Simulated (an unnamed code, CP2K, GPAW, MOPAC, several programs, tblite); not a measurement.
**Many methods on one cell: Al₂BiSb (ordering on zincblende)**

An ordered 4-atom cell of Al₂BiSb on the zincblende lattice (P-4m2), relaxed with r2SCAN in the unnamed code, was computed with several methods. The symmetry is P-4m2 (No. 115, tetragonal); conventional cell a = 4.435 Å, c = 6.261 Å, 30.79 Å³ an atom. Around Sb lie 4 Al at 2.69 Å; around Al lie 2 Sb at 2.69 Å and 2 Bi at 2.74 Å; around Bi lie 4 Al at 2.74 Å. Computed, not measured; no magnetism was allowed, and whether the structure is a known phase isn't checked.

```
Sb Al Bi
1.0
     4.43506    0.00000    0.00000
     0.00000    4.43506    0.00000
     0.00000    0.00000    6.26137
Sb Al Bi
1 2 1
Cartesian
  0.0000 0.0000 0.0000
  0.0000 2.2175 4.7373
  2.2175 0.0000 1.5241
  2.2175 2.2175 3.1307
```

Gaps and times are for a single point on this cell; volume and bulk modulus come from each method's own relaxation or energy curve at fixed shape, which is too stiff where a cell has free coordinates or axes. Times are rough, from shared hosts (Arm Neoverse V1), and each method has its own mesh and cell size. A dagger marks a closed or tiny gap in a crystal that DFT finds insulating: a failure of the method or a wrong SCF state. A double dagger marks a value from a curve with shape and coordinates held. PM6 (MOPAC) and PM7 (MOPAC): levels, charges or heat of formation failed a check of plausibility, so no values are given. PM6 (MOPAC), PM7 (MOPAC), GFN1-xTB (tblite), GFN2-xTB (tblite) treat a cluster of cells at its zone centre, which samples few k points: where these miss a band edge, the gap comes out too large for that reason alone. Gaps from k meshes are read at a limited set of points (mesh, symmetry points, PBE's band edges), so each method's own least gap may be somewhat smaller. xTB and the PM methods were fitted mostly to molecules, and can miss a solid's gap by electronvolts. Minimal bases can be far off for gaps. GLLB-SC's gap includes the derivative discontinuity. d marks a direct gap, i an indirect one (no mark: not told apart), a dash a value that wasn't computed or didn't pass its checks.

```tsv
method	kind	gap (eV)	own volume (Å³/atom)	bulk modulus (GPa)	atoms computed	processor time
light PBE (260 eV and a coarse mesh)	light plane-wave	0.42 d	–	–	4	1.6 s
GFN1-xTB (tblite)	tight binding	0.00†	31.65‡	45‡	32	–
GFN2-xTB (tblite)	tight binding	1.09	–	–	32	–
PM6 (MOPAC)	semi-empirical	–	–	–	32	–
PBE/SZV (CP2K)	small basis	0.74 d	32.00‡	48‡	4	–
PBE/single zeta (GPAW)	small basis	0.25 d	–	–	4	–
PBE	semilocal	0.51 d	31.61	44‡	4	13 s
PM7 (MOPAC)	semi-empirical	–	–	–	32	–
PBE/DZVP (CP2K)	small basis	0.62 d	31.73‡	44‡	4	–
r2SCAN	semilocal	0.99 d	30.79	50‡	4	30 s
GLLB-SC (GPAW)	model potential	1.36	–	–	4	–
```

Against r2SCAN (0.99 eV) and with closed or daggered gaps left aside, the nearest gap at the points sampled is that of GFN2-xTB (tblite) (+0.10 eV) and the farthest that of PBE/single zeta (GPAW) (-0.74 eV). r2SCAN is only a yardstick of convenience: semilocal gaps usually lie below measured ones, which GLLB-SC and hybrids aim to mend.

Volumes against r2SCAN's: PBE +2.7 %.

Spin-orbit coupling is left out; in compounds of Pb, Bi, Tl or Hg it can lower a gap by up to about 1 eV, split its edges or invert the bands.
